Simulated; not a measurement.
# Ga2BAs3: one candidate of a structure search

The task: take a trial cell of Ga2BAs3 to zero force and stress.

Computed with an electronic-structure code (DFT PBE, scalar-relativistic, plane waves, PAW, unless a step's input says otherwise).

### Step 1. The starting structure

Symmetry: I-4m2, No. 119, tetragonal system. Conventional cell: a = 3.800 Å, b = 3.800 Å, c = 16.123 Å, α = 90.00°, β = 90.00°, γ = 90.00°. Ga (site symmetry 2mm) has 4 As at 2.33 Å as nearest neighbours. B (site symmetry -4m2) is surrounded by 4 As at 2.33 Å. As (site symmetry 2mm) has 2 B at 2.33 Å and 2 Ga at 2.33 Å as nearest neighbours. As (site symmetry -4m2) has 4 Ga at 2.33 Å as nearest neighbours.

Coordinates:

```cif
data_structure
_symmetry_space_group_name_H-M 'P 1'
_symmetry_Int_Tables_number 1
_cell_length_a 8.4977
_cell_length_b 8.4977
_cell_length_c 8.4977
_cell_angle_alpha 154.158
_cell_angle_beta 154.158
_cell_angle_gamma 36.870
_cell_volume 116.43
loop_
_atom_site_label
_atom_site_type_symbol
_atom_site_fract_x
_atom_site_fract_y
_atom_site_fract_z
_atom_site_occupancy
Ga1 Ga 0.83333 0.83333 0.00000 1
Ga2 Ga 0.16667 0.16667 0.00000 1
B1 B 0.50000 0.50000 0.00000 1
As1 As 0.08333 0.58333 0.50000 1
As2 As 0.41667 0.91667 0.50000 1
As3 As 0.75000 0.25000 0.50000 1
```

The start is an ordering of an alloy on its end members' structure types: elements ordered on the sites of the GaAs type, B/Ga on Ga (I-4m2, No. 119).

### Step 2. Probe: one point on a coarse mesh

input.yaml

```yaml
crystal:
  lattice:
    - [-1.90014152, 1.90014152, 8.06161772]
    - [1.90014152, -1.90014152, 8.06161772]
    - [1.90014152, 1.90014152, -8.06161772]
  atoms:
    - { symbol: Ga, position: [0.83333333, 0.83333333, 0.0] }
    - { symbol: Ga, position: [0.16666667, 0.16666667, 0.0] }
    - { symbol: B, position: [0.5, 0.5, 0.0] }
    - { symbol: As, position: [0.08333333, 0.58333333, 0.5] }
    - { symbol: As, position: [0.41666667, 0.91666667, 0.5] }
    - { symbol: As, position: [0.75, 0.25, 0.5] }
basis:
  ecutwfc: 420
kpoints:
  mp_grid: { grid: [6, 6, 6] }
hamiltonian:
  xc: pbe
scf:
  occupations: { method: gaussian, width: 0.1 }
  lower_state_search: "off"
output:
  forces: true
  stress: true
  eigenvalues: true
```

Started as:

```sh
$ dft run input.yaml --threads 1 --pin off --max-ram 2560MiB --backend cpu --events-out ev --progress --plain --runs-dir out
```

The log of the run, cut to the lines that bear on the results:

```text
[...]
SCF converged after 7 iterations
Free energy (F): -22289.902845 eV
[...]
E sigma→0 (E₀):  -22289.902845 eV
Fermi energy:    9.565849 eV
[...]
--- Forces (eV/Å), atoms counted from 1 ---
  atom   1  Ga    -0.00000000    -0.00000000     0.23282274
  atom   2  Ga    -0.00000000    -0.00000000    -0.23282274
  atom   3  B     -0.00000000     0.00000000     0.00000000
  atom   4  As     0.00000000    -0.00000000    -3.19513872
  atom   5  As     0.00000000     0.00000000     3.19513872
  atom   6  As     0.00000000     0.00000000     0.00000000
[...]
--- Stress (GPa, compression-positive) ---
        6.117310       0.000000       0.000000
        0.000000       6.117310       0.000000
        0.000000      -0.000000       5.359570
  P = ⅓ Tr σ = 5.8647 GPa (58.647 kbar)
--- Band table (eV; the first three rows and the last of 30) ---
[...]
```

It took 6.5 s on 1 thread of Intel Xeon 6975P-C (Granite Rapids), shared host; peak memory 0.45 GiB.

The probe gives pressure 5.9 GPa, largest force 3.20 eV/Å, gap on this mesh 0.90 eV. A guess like this is first relaxed loosely on the coarse mesh.

### Step 3. Coarse relaxation

Changes to input.yaml since step 2:

```diff
@@ -25 +25,6 @@
   eigenvalues: true
+relax:
+  adjacent_minimum: "off"
+  f_tol: 0.04
+  max_steps: 70
+  cell: { stress_tol: 0.4 }
```

Started as:

```sh
$ dft run input.yaml --threads 1 --pin off --max-ram 2560MiB --backend cpu --events-out ev --progress --plain --runs-dir out
```

The log of the run:

```text
Warning: RAYON_NUM_THREADS=1 ignored (pool sized by the plan → 1); use --threads N
basis.fft_grid_basis auto: the FFT boxes are laid along the combinations [[1, 0, 1], [0, 1, 1], [0, 0, 1]] of the cell's own vectors, 3.800, 3.800 and 8.498 Å long. The dense box has 27×27×60 points. Along the cell's own vectors, as sized, it would have 60×60×60, 4.94 times as many. Of the 8 symmetry operations that the crystal satisfies within crystal.symmetry.tolerance (time reversal apart; of a slab, those that keep its plane) the dense box along the cell's own vectors carries 8, and the one as laid loses 6 of those. basis.fft_grid_basis: typed keeps the cell's own vectors: state it where this run's energies or levels are differenced outside the engine with another run's, or held beside a run that keeps those vectors.
Engine: dft, x86_64-unknown-linux-gnu
Pseudopotentials: kind: paw
Pseudopotential: Ga, paw, valence charge 13, recommended cutoff 420 eV (normal), Ga.paw
Pseudopotential: B, paw, valence charge 3, recommended cutoff 420 eV (normal), B.paw
Pseudopotential: As, paw, valence charge 15, recommended cutoff 420 eV (normal), As.paw
Functional definition: PBE
  parameter kappa = 0.804
  parameter beta = 0.06672455060314922
  exchange = pbe_x(kappa = kappa, mu = beta*pi^2/3)
  correlation = pbe_c(beta = beta)
Crystal: 6 atoms, lattice volume = 116.427 Å³
Basis set: ecut = 420 eV, 2287 PW (Γ), FFT grids on a1+a3, a2+a3, a3, exchange–correlation on 54×54×120 points (8 copies of the dense FFT grid, shifted against one another)
Bands: 45, of which v1, the nominal top of the filled ones, is band 37 counted from 1 (36 counted from 0)
Symmetry: 8 space group operations
Space group: I-4m2 (ITA 119), of the structure as read, at distance tolerance 4.9e-5 Å
k-points: 30 of 216 (time reversal used)
Non-local potential: Ga, projectors of the file, l = 0: 2, l = 1: 2, l = 2: 3, l = 3: 1
Non-local potential: B, projectors of the file, l = 0: 2, l = 1: 2, l = 2: 1
Non-local potential: As, projectors of the file, l = 0: 2, l = 1: 2, l = 2: 3, l = 3: 1
PAW form: soft (Blöchl's): semilocal exchange-correlation on the pseudo side does not see the compensation charge
PAW one-centre angular grid: Ga, 590 points (default); XC on 64 Gauss nodes
PAW one-centre angular grid: B, 110 points (default); XC on 64 Gauss nodes
PAW one-centre angular grid: As, 590 points (default); XC on 64 Gauss nodes
Initial density: superposition of atomic densities (neutral atoms: chi_scale 0, normalization atom), corrected by the library's trained network
Initial wavefunctions: pseudopotential atomic-orbital guess
Functional: x = pbe(κ = 0.804, μ = 0.2195149727645171), c = pbe(β = 0.06672455060314922)
SCF iter   1: F=—  HF=-22289.904909 eV  |F-HF|=—  |Δ(HF+E_count)|=         —  Δρ=1.57e-3  dr2=8.00e-3  ethr=1.77e-3  ⟨swp⟩=6.2  Hψ=5171  notcnv=0
preconditioner: auto → Resta (q_TF=auto, 2.530 Å⁻¹)  ε∞=3.7  [insulator: Δε(μ)=0.907 eV  Ē_g=13.785 eV  σ=0.100 eV  W_gap=1.00  n_scr=34 (ndim 8)  ℏωp=22.8 eV  f_vac=0.043  D(μ)=0.00/eV (n_scr^D=0)  ε∞_Penn≈3.7]
SCF iter   2: F=—  HF=-22289.902904 eV  |F-HF|=—  |Δ(HF+E_count)|=   2.01e-3  Δρ=8.07e-4  dr2=1.24e-3  ethr=1.08e-5  ⟨swp⟩=1.3  Hψ=1698  notcnv=0
SCF iter   3: F=—  HF=-22289.902832 eV  |F-HF|=—  |Δ(HF+E_count)|=   7.16e-5  Δρ=3.20e-4  dr2=1.68e-4  ethr=1.67e-6  ⟨swp⟩=2.0  Hψ=2092  notcnv=0
SCF iter   4: F=—  HF=-22289.902814 eV  |F-HF|=—  |Δ(HF+E_count)|=   1.83e-5  Δρ=1.44e-4  dr2=4.28e-5  ethr=2.27e-7  ⟨swp⟩=2.0  Hψ=2128  notcnv=0
SCF iter   5: F=—  HF=-22289.902841 eV  |F-HF|=—  |Δ(HF+E_count)|=   2.73e-5  Δρ=4.99e-5  dr2=4.47e-6  ethr=5.78e-8  ⟨swp⟩=2.0  Hψ=2094  notcnv=0
SCF iter   6: F=—  HF=-22289.902844 eV  |F-HF|=—  |Δ(HF+E_count)|=   3.26e-6  Δρ=2.74e-5  dr2=1.05e-6  ethr=6.04e-9  ⟨swp⟩=2.0  Hψ=2393  notcnv=0
SCF iter   7: F=-22289.902845 eV  HF=-22289.902845 eV  |F-HF|=1.42e-7  |Δ(HF+E_count)|=   5.81e-7  Δρ=8.39e-6  dr2=7.35e-8  ethr=1.35e-10  ⟨swp⟩=7.5  Hψ=6721  notcnv=0
SCF 1 converged in 7 iterations: F = -22289.902845 eV  dr2 = 7.35e-8
relax step   1: F+E_penalty+E_count = -22289.90284491 eV  Δ(F+E_penalty+E_count) = +0.000e0 eV  max|allowed force component| = 3.195e0 eV/Å  Δτ_max = 0.0000 Å  P = +5.865 GPa  Ω = 116.427 Å³  (7 SCF iters, dr2 threshold 1.00e-7 eV, accepted)
Crystal: 6 atoms, lattice volume = 118.036 Å³
Initial density: handed on by an earlier stage of this run
Initial wavefunctions: those handed on with the density
iter 1 solved again at ethr=1.32e-4 eV; its pass at ethr=3.10e-3 eV (dr2=9.75e-2 eV) is discarded
SCF iter   1: F=—  HF=-22290.737218 eV  |F-HF|=—  |Δ(HF+E_count)|=         —  Δρ=1.23e-2  dr2=9.77e-2  ethr=1.32e-4  ⟨swp⟩=1.0  Hψ=6022  notcnv=0
preconditioner: auto → Resta (q_TF=auto, 2.524 Å⁻¹)  ε∞=3.8  [insulator: Δε(μ)=0.652 eV  Ē_g=13.646 eV  σ=0.100 eV  W_gap=1.00  n_scr=34 (ndim 8)  ℏωp=22.7 eV  f_vac=0.047  D(μ)=0.00/eV (n_scr^D=0)  ε∞_Penn≈3.8]
SCF iter   2: F=—  HF=-22290.725480 eV  |F-HF|=—  |Δ(HF+E_count)|=   1.17e-2  Δρ=6.42e-3  dr2=2.70e-2  ethr=1.32e-4  ⟨swp⟩=1.9  Hψ=1548  notcnv=0
SCF iter   3: F=—  HF=-22290.724982 eV  |F-HF|=—  |Δ(HF+E_count)|=   4.98e-4  Δρ=1.31e-3  dr2=1.96e-3  ethr=3.65e-5  ⟨swp⟩=2.7  Hψ=2459  notcnv=0
SCF iter   4: F=—  HF=-22290.724959 eV  |F-HF|=—  |Δ(HF+E_count)|=   2.30e-5  Δρ=4.20e-4  dr2=1.95e-4  ethr=2.64e-6  ⟨swp⟩=2.0  Hψ=2171  notcnv=0
SCF iter   5: F=—  HF=-22290.725016 eV  |F-HF|=—  |Δ(HF+E_count)|=   5.75e-5  Δρ=1.62e-4  dr2=3.96e-5  ethr=2.63e-7  ⟨swp⟩=2.0  Hψ=2440  notcnv=0
SCF iter   6: F=—  HF=-22290.725021 eV  |F-HF|=—  |Δ(HF+E_count)|=   4.89e-6  Δρ=6.37e-5  dr2=5.53e-6  ethr=5.35e-8  ⟨swp⟩=2.0  Hψ=2010  notcnv=0
SCF iter   7: F=—  HF=-22290.725027 eV  |F-HF|=—  |Δ(HF+E_count)|=   6.06e-6  Δρ=2.98e-5  dr2=9.45e-7  ethr=7.47e-9  ⟨swp⟩=2.0  Hψ=2160  notcnv=0
SCF iter   8: F=-22290.725028 eV  HF=-22290.725028 eV  |F-HF|=7.77e-8  |Δ(HF+E_count)|=   9.70e-7  Δρ=6.77e-6  dr2=7.71e-8  ethr=8.11e-10  ⟨swp⟩=5.8  Hψ=5644  notcnv=0
SCF 2 converged in 8 iterations: F = -22290.725028 eV  dr2 = 7.71e-8
relax step   2: F+E_penalty+E_count = -22290.72502805 eV  Δ(F+E_penalty+E_count) = -8.222e-1 eV  max|allowed force component| = 6.031e-1 eV/Å  Δτ_max = 0.1974 Å  P = +2.215 GPa  Ω = 118.036 Å³  energy of the carried Pulay correction = -5.093e-4 eV  (8 SCF iters, dr2 threshold 6.00e-7 eV, accepted)
Crystal: 6 atoms, lattice volume = 119.490 Å³
Basis set: ecut = 420 eV, 2353 PW (Γ), FFT grids on a1+a3, a2+a3, a3, exchange–correlation on 54×54×120 points (8 copies of the dense FFT grid, shifted against one another)
iter 1 solved again at ethr=2.62e-5 eV; its pass at ethr=3.10e-3 eV (dr2=1.94e-2 eV) is discarded
SCF iter   1: F=—  HF=-22290.782381 eV  |F-HF|=—  |Δ(HF+E_count)|=         —  Δρ=5.55e-3  dr2=1.96e-2  ethr=2.62e-5  ⟨swp⟩=2.0  Hψ=7250  notcnv=0
preconditioner: auto → Resta (q_TF=auto, 2.519 Å⁻¹)  ε∞=3.8  [insulator: Δε(μ)=0.444 eV  Ē_g=13.524 eV  σ=0.100 eV  W_gap=1.00  n_scr=42 (ndim 8)  ℏωp=22.5 eV  f_vac=0.047  D(μ)=0.00/eV (n_scr^D=0)  ε∞_Penn≈3.8]
SCF iter   2: F=—  HF=-22290.781336 eV  |F-HF|=—  |Δ(HF+E_count)|=   1.05e-3  Δρ=3.01e-3  dr2=6.09e-3  ethr=2.62e-5  ⟨swp⟩=1.0  Hψ=1350  notcnv=0
SCF iter   3: F=—  HF=-22290.781757 eV  |F-HF|=—  |Δ(HF+E_count)|=   4.21e-4  Δρ=4.73e-4  dr2=3.10e-4  ethr=8.23e-6  ⟨swp⟩=2.0  Hψ=1710  notcnv=0
SCF iter   4: F=—  HF=-22290.781872 eV  |F-HF|=—  |Δ(HF+E_count)|=   1.15e-4  Δρ=1.77e-4  dr2=3.79e-5  ethr=4.19e-7  ⟨swp⟩=2.0  Hψ=2160  notcnv=0
SCF iter   5: F=—  HF=-22290.781889 eV  |F-HF|=—  |Δ(HF+E_count)|=   1.73e-5  Δρ=5.10e-5  dr2=5.07e-6  ethr=5.12e-8  ⟨swp⟩=2.0  Hψ=2160  notcnv=0
SCF iter   6: F=—  HF=-22290.781888 eV  |F-HF|=—  |Δ(HF+E_count)|=   1.24e-6  Δρ=2.63e-5  dr2=8.34e-7  ethr=6.85e-9  ⟨swp⟩=2.0  Hψ=2160  notcnv=0
SCF iter   7: F=-22290.781888 eV  HF=-22290.781888 eV  |F-HF|=1.51e-8  |Δ(HF+E_count)|=   8.17e-7  Δρ=9.88e-6  dr2=1.37e-7  ethr=8.11e-10  ⟨swp⟩=5.9  Hψ=5664  notcnv=0
SCF 3 converged in 7 iterations: F = -22290.781888 eV  dr2 = 1.37e-7
relax step   3: F+E_penalty+E_count = -22290.78188843 eV  Δ(F+E_penalty+E_count) = -5.686e-2 eV  max|allowed force component| = 2.106e-1 eV/Å  Δτ_max = 0.0669 Å  P = +0.701 GPa  Ω = 119.490 Å³  energy of the carried Pulay correction = -9.633e-4 eV  (7 SCF iters, dr2 threshold 6.00e-7 eV, accepted)
Crystal: 6 atoms, lattice volume = 120.439 Å³
Basis set: ecut = 420 eV, 2359 PW (Γ), FFT grids on a1+a3, a2+a3, a3, exchange–correlation on 54×54×120 points (8 copies of the dense FFT grid, shifted against one another)
iter 1 solved again at ethr=4.26e-6 eV; its pass at ethr=3.10e-3 eV (dr2=3.15e-3 eV) is discarded
SCF iter   1: F=—  HF=-22290.802168 eV  |F-HF|=—  |Δ(HF+E_count)|=         —  Δρ=1.72e-3  dr2=3.05e-3  ethr=4.26e-6  ⟨swp⟩=2.2  Hψ=6926  notcnv=0
preconditioner: auto → Resta (q_TF=auto, 2.516 Å⁻¹)  ε∞=3.8  [insulator: Δε(μ)=0.476 eV  Ē_g=13.504 eV  σ=0.100 eV  W_gap=1.00  n_scr=42 (ndim 8)  ℏωp=22.4 eV  f_vac=0.045  D(μ)=0.00/eV (n_scr^D=0)  ε∞_Penn≈3.8]
SCF iter   2: F=—  HF=-22290.801756 eV  |F-HF|=—  |Δ(HF+E_count)|=   4.12e-4  Δρ=8.58e-4  dr2=6.64e-4  ethr=4.13e-6  ⟨swp⟩=2.0  Hψ=1513  notcnv=0
SCF iter   3: F=—  HF=-22290.801768 eV  |F-HF|=—  |Δ(HF+E_count)|=   1.24e-5  Δρ=2.38e-4  dr2=6.01e-5  ethr=8.97e-7  ⟨swp⟩=2.0  Hψ=1578  notcnv=0
SCF iter   4: F=—  HF=-22290.801792 eV  |F-HF|=—  |Δ(HF+E_count)|=   2.43e-5  Δρ=4.58e-5  dr2=2.63e-6  ethr=8.12e-8  ⟨swp⟩=2.3  Hψ=1843  notcnv=0
SCF iter   5: F=—  HF=-22290.801794 eV  |F-HF|=—  |Δ(HF+E_count)|=   1.56e-6  Δρ=2.03e-5  dr2=4.73e-7  ethr=8.11e-10  ⟨swp⟩=6.9  Hψ=6204  notcnv=0
SCF iter   6: F=-22290.801794 eV  HF=-22290.801794 eV  |F-HF|=6.06e-8  |Δ(HF+E_count)|=   6.46e-8  Δρ=9.80e-6  dr2=1.08e-7  ethr=6.39e-10  ⟨swp⟩=5.1  Hψ=5537  notcnv=0
SCF 4 converged in 6 iterations: F = -22290.801794 eV  dr2 = 1.08e-7
relax step   4: F+E_penalty+E_count = -22290.80179413 eV  Δ(F+E_penalty+E_count) = -1.991e-2 eV  max|allowed force component| = 6.536e-3 eV/Å  Δτ_max = 0.0166 Å  P = +0.198 GPa  Ω = 120.439 Å³  energy of the carried Pulay correction = -1.257e-3 eV  (6 SCF iters, dr2 threshold 6.00e-7 eV, accepted)
Initial wavefunctions: pseudopotential atomic-orbital guess (no wavefunctions were taken with the density)
iter 1 solved again at ethr=2.96e-7 eV; its pass at ethr=3.10e-3 eV (dr2=2.19e-4 eV) is discarded
SCF iter   1: F=—  HF=-22290.799576 eV  |F-HF|=—  |Δ(HF+E_count)|=         —  Δρ=4.09e-4  dr2=4.95e-6  ethr=2.96e-7  ⟨swp⟩=2.4  Hψ=7659  notcnv=0
preconditioner: auto → Resta (q_TF=auto, 2.516 Å⁻¹)  ε∞=3.8  [insulator: Δε(μ)=0.470 eV  Ē_g=13.505 eV  σ=0.100 eV  W_gap=1.00  n_scr=42 (ndim 8)  ℏωp=22.4 eV  f_vac=0.044  D(μ)=0.00/eV (n_scr^D=0)  ε∞_Penn≈3.8]
SCF iter   2: F=—  HF=-22290.802227 eV  |F-HF|=—  |Δ(HF+E_count)|=   2.65e-3  Δρ=2.08e-4  dr2=1.42e-6  ethr=6.69e-9  ⟨swp⟩=2.1  Hψ=1788  notcnv=0
SCF iter   3: F=—  HF=-22290.803122 eV  |F-HF|=—  |Δ(HF+E_count)|=   8.95e-4  Δρ=1.91e-5  dr2=5.89e-8  ethr=1.92e-9  ⟨swp⟩=2.0  Hψ=1802  notcnv=0
SCF iter   4: F=—  HF=-22290.803129 eV  |F-HF|=—  |Δ(HF+E_count)|=   7.02e-6  Δρ=2.92e-6  dr2=9.34e-9  ethr=7.96e-11  ⟨swp⟩=2.0  Hψ=2460  notcnv=0
SCF iter   5: F=-22290.803129 eV  HF=-22290.803129 eV  |F-HF|=2.87e-9  |Δ(HF+E_count)|=   5.19e-9  Δρ=1.24e-6  dr2=2.76e-9  ethr=5.19e-12  ⟨swp⟩=4.4  Hψ=4707  notcnv=0
SCF 5 converged in 5 iterations: F = -22290.803129 eV  dr2 = 2.76e-9
relax step   5: F+E_penalty+E_count = -22290.80312891 eV  Δ(F+E_penalty+E_count) = -1.335e-3 eV  max|allowed force component| = 6.585e-3 eV/Å  Δτ_max = 0.0000 Å  P = +0.203 GPa  Ω = 120.439 Å³  stress off target by 2.33e-1 GPa  SCF on the basis re-selected at this cell (its energy is not comparable with the rows above)  (5 SCF iters)
basis re-selected at this cell: Δ(F+E_penalty+E_count) = -1.335e-3 eV, ΔP = +0.005 GPa vs the last step (what re-selecting the basis moved, of the pressure what is left beyond the Pulay correction that the steps carried, after the strain that the cell walked since its last selection, with what the two solves' SCF thresholds leave and, on support functions, any second-order correction that the steps lacked; it is no measure of the basis error at this ecutwfc). This SCF's stress stands 2.33e-1 GPa from its target on what of the cell is left free (relax.cell.stress_tol is 4.00e-1 GPa) and its largest allowed force component is 6.58e-3 eV/Å (relax.f_tol is 4.00e-2 eV/Å): within both
SCF converged after 5 iterations
Free energy (F): -22290.803129 eV
Harris-Foulkes:  -22290.803129 eV  (|F-HF|=2.87e-9)
Internal energy: -22290.803126 eV  (E = F + TS)
E sigma→0 (E₀):  -22290.803127 eV
Entropy (-TS):   -0.000003 eV (-0.000 meV/atom)
Fermi energy:    9.093057 eV
--- Per-component energies (eV) ---
  E_band       = -852.017700
  E_kinetic    = 584.918897
  E_local      = -9640.298346  (includes V_loc(G=0)·N_el)
  E_nonlocal   = -1150.023599
  E_hartree    = 4936.923548
  E_xc         = -406.409182
  E_vxc        = -390.045811  (∫ρ·V_xc dr)
  E_paw        = -9562.679540  (= ΣΔE_a)
  E_vpaw       = -130.417625  (= ΣTr[D̂ρ^β])
  E_aug_tail   = -0.000239  (compensation charges beyond the density's cutoff)
  E_ewald      = -7053.234665
  E_smearing   = -0.000003  (= −TS)
  E_closure    = 0.000000  (closes the sum)
  Σ components = -22290.803129   (vs F -22290.803129, Δ=0.00e0)
--- Forces (eV/Å), atoms counted from 1 ---
  atom   1  Ga    -0.00000000     0.00000000     0.00482814
  atom   2  Ga    -0.00000000    -0.00000000    -0.00482814
  atom   3  B     -0.00000000     0.00000000     0.00000000
  atom   4  As     0.00000000     0.00000000     0.00658499
  atom   5  As     0.00000000     0.00000000    -0.00658499
  atom   6  As     0.00000000    -0.00000000     0.00000000
  max |Σ_I F_I| component: 2.73e-17 eV/Å
--- Stress (GPa, compression-positive) ---
        0.233403       0.000000       0.000000
        0.000000       0.233403       0.000000
        0.000000       0.000000       0.143557
  P = ⅓ Tr σ = 0.2035 GPa (2.035 kbar)
--- Band table (eV; the first three rows and the last of 30) ---
  k-point 0: bands = ["-26.8694", "-26.8694", "-26.8680", "-26.8672", "-26.8557", "-26.8557", "-26.8460", "-26.8452", "-26.8440", "-26.8413", "-26.5273", "-26.5273", "-26.5227", "-26.5127", "-26.5011", "-6.2726", "-6.2126", "-6.1465", "-6.1465", "-6.1188", "-6.1188", "-6.0883", "-6.0868", "-6.0864", "-6.0828", "-4.7314", "-3.0826", "-2.7538", "2.8873", "3.0531", "5.3052", "5.3052", "6.8624", "6.8624", "8.4179", "8.8515", "8.8515", "9.3213", "9.5061", "10.3122", "11.4061", "11.7514", "12.0680", "12.0680", "12.4509"]
  k-point 1: bands = ["-26.8703", "-26.8686", "-26.8672", "-26.8665", "-26.8567", "-26.8554", "-26.8452", "-26.8445", "-26.8438", "-26.8418", "-26.5275", "-26.5275", "-26.5223", "-26.5116", "-26.5014", "-6.2650", "-6.2002", "-6.1769", "-6.1437", "-6.1316", "-6.1307", "-6.0935", "-6.0902", "-6.0800", "-6.0799", "-4.2636", "-2.7360", "-2.5012", "2.4375", "2.5218", "4.6993", "4.9135", "6.0907", "6.3000", "6.4751", "7.4038", "7.7742", "11.0275", "11.1121", "11.2703", "12.0540", "12.9000", "13.3024", "13.3762", "13.7939"]
  k-point 2: bands = ["-26.8721", "-26.8669", "-26.8656", "-26.8654", "-26.8584", "-26.8547", "-26.8444", "-26.8438", "-26.8429", "-26.8425", "-26.5278", "-26.5278", "-26.5215", "-26.5096", "-26.5020", "-6.2786", "-6.2051", "-6.1926", "-6.1388", "-6.1264", "-6.1255", "-6.1091", "-6.1067", "-6.0699", "-6.0685", "-3.0111", "-2.0616", "-1.9623", "1.4968", "2.0630", "3.1858", "4.1832", "4.2364", "5.9965", "6.0693", "6.2378", "6.7079", "10.0303", "10.4547", "10.7345", "11.5132", "14.2574", "14.6576", "14.9909", "15.0285"]
  k-point 29: bands = ["-26.8694", "-26.8694", "-26.8680", "-26.8672", "-26.8557", "-26.8557", "-26.8460", "-26.8452", "-26.8440", "-26.8413", "-26.5273", "-26.5273", "-26.5227", "-26.5127", "-26.5011", "-6.2655", "-6.2253", "-6.1471", "-6.1471", "-6.1182", "-6.1182", "-6.0899", "-6.0868", "-6.0828", "-6.0820", "-4.5131", "-3.9001", "-1.8458", "1.3249", "5.2266", "5.2266", "5.8122", "5.8282", "7.4005", "7.4005", "8.0841", "8.0841", "9.4789", "9.8699", "11.1356", "11.5296", "12.2669", "12.2671", "13.2645", "13.2645"]
--- Relaxed structure (4 steps of the walk, 4 accepted, 1 SCFs on fresh bases) ---
  F+E_penalty+E_count = -22290.80312891 eV   max|allowed force component| = 6.585e-3 eV/Å   (the final SCF, on the basis selected at the relaxed cell)
  cell:  # Å, volume = 120.4388 Å³
    - [-1.9030556332503183, 1.9030556332503183, 8.313875628173578]
    - [1.9030556332503183, -1.9030556332503183, 8.313875628173578]
    - [1.9030556332503183, 1.9030556332503183, -8.313875628173578]
  atoms:
    - { symbol: Ga, position: [0.840335490382016, 0.840335490382016, 1.1844679356482333e-33] }
    - { symbol: Ga, position: [0.1596645096179839, 0.1596645096179839, 6.420713978269302e-34] }
    - { symbol: B, position: [0.5, 0.5, -6.767711636198731e-34] }
    - { symbol: As, position: [0.067970763538968, 0.567970763538968, 0.5] }
    - { symbol: As, position: [0.432029236461032, 0.9320292364610319, 0.5] }
    - { symbol: As, position: [0.75, 0.25, 0.5] }
```

It took 36 s on 1 thread of Intel Xeon 6975P-C (Granite Rapids), shared host; peak memory 0.48 GiB.

The steps of the relaxation:

| step | E - E(step 1) (eV/cell) | largest force component (eV/Å) | pressure (GPa) | volume (Å³) |
| --- | --- | --- | --- | --- |
| 1 | 0.0000 | 3.1951 | 5.86 | 116.43 |
| 2 | -0.8222 | 0.6031 | 2.22 | 118.04 |
| 3 | -0.8790 | 0.2106 | 0.70 | 119.49 |
| 4 | -0.8989 | 0.0065 | 0.20 | 120.44 |
| 5 | -0.9003 | 0.0066 | 0.20 | 120.44 |

Step 1 is the start. Step 5 repeats the geometry before it on a plane-wave basis chosen anew for that cell, so its energy need not be comparable with the rows above.

Lengths and angles in the start's conventional setting:

|  | before | after | change |
| --- | --- | --- | --- |
| a (Å) | 3.800 | 3.806 | +0.2 % |
| b (Å) | 3.800 | 3.806 | +0.2 % |
| c (Å) | 16.123 | 16.628 | +3.1 % |
| volume (Å³/atom) | 19.40 | 20.07 | +3.4 % |
| shortest distance (Å) | 2.327 | 2.213 | -4.9 % |
| space group (0.01 Å) | I-4m2 | I-4m2 | same |

The run keeps the 8 symmetry operations of the start, so it could not have lowered the symmetry.

(Part 1 of 2 ends here.)
